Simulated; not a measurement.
# BiRh2: one candidate of a structure search

Computed with an electronic-structure code (DFT PBE, scalar-relativistic, plane waves, PAW, unless a step's input says otherwise).

**1. The system as given**

The structure is cubic, space group Fm-3m (No. 225). Conventional cell: a = 6.438 Å, b = 6.438 Å, c = 6.438 Å, α = 90.00°, β = 90.00°, γ = 90.00°. Bi (site symmetry m-3m) is surrounded by 8 Rh at 2.79 Å. Rh (site symmetry -43m) is surrounded by 4 Bi at 2.79 Å.

Coordinates:

```cif
data_structure
_symmetry_space_group_name_H-M 'Fm-3m'
_symmetry_Int_Tables_number 225
_cell_length_a 6.4379
_cell_length_b 6.4379
_cell_length_c 6.4379
_cell_angle_alpha 90.000
_cell_angle_beta 90.000
_cell_angle_gamma 90.000
_cell_volume 266.82
loop_
_atom_site_label
_atom_site_type_symbol
_atom_site_symmetry_multiplicity
_atom_site_Wyckoff_symbol
_atom_site_fract_x
_atom_site_fract_y
_atom_site_fract_z
_atom_site_occupancy
Bi1 Bi 4 a 0.00000 0.00000 0.00000 1
Rh1 Rh 8 c 0.25000 0.75000 0.75000 1
```

A structure generator made this guess: species swapped into a database cell of Be2B (Fm-3m, No. 225), with Rh on the Be sites and Bi on the B sites. The dimensions are guesses.

**2. The guess as it stands, on a coarse mesh**

input.yaml reads:

```yaml
crystal:
  lattice:
    - [0.0, 3.21893174, 3.21893174]
    - [3.21893174, 0.0, 3.21893174]
    - [3.21893174, 3.21893174, 0.0]
  atoms:
    - { symbol: Bi, position: [0.0, 0.0, 0.0] }
    - { symbol: Rh, position: [0.25, 0.25, 0.25] }
    - { symbol: Rh, position: [0.75, 0.75, 0.75] }
basis:
  ecutwfc: 420
kpoints:
  mp_grid: { grid: [6, 6, 6] }
hamiltonian:
  xc: pbe
scf:
  occupations: { method: gaussian, width: 0.1 }
  lower_state_search: "off"
output:
  forces: true
  stress: true
  eigenvalues: true
```

Started as:

```
dft run input.yaml --threads 1 --pin off --max-ram 2048MiB --backend cpu --events-out ev --progress --plain --runs-dir out
```

**Question.** How long does this run take on 1 thread of Intel Xeon Platinum 8375C at 2.90GHz (Ice Lake), shared host, and how much memory does it need?

About 1.4 s, with a peak of 0.4 GiB.
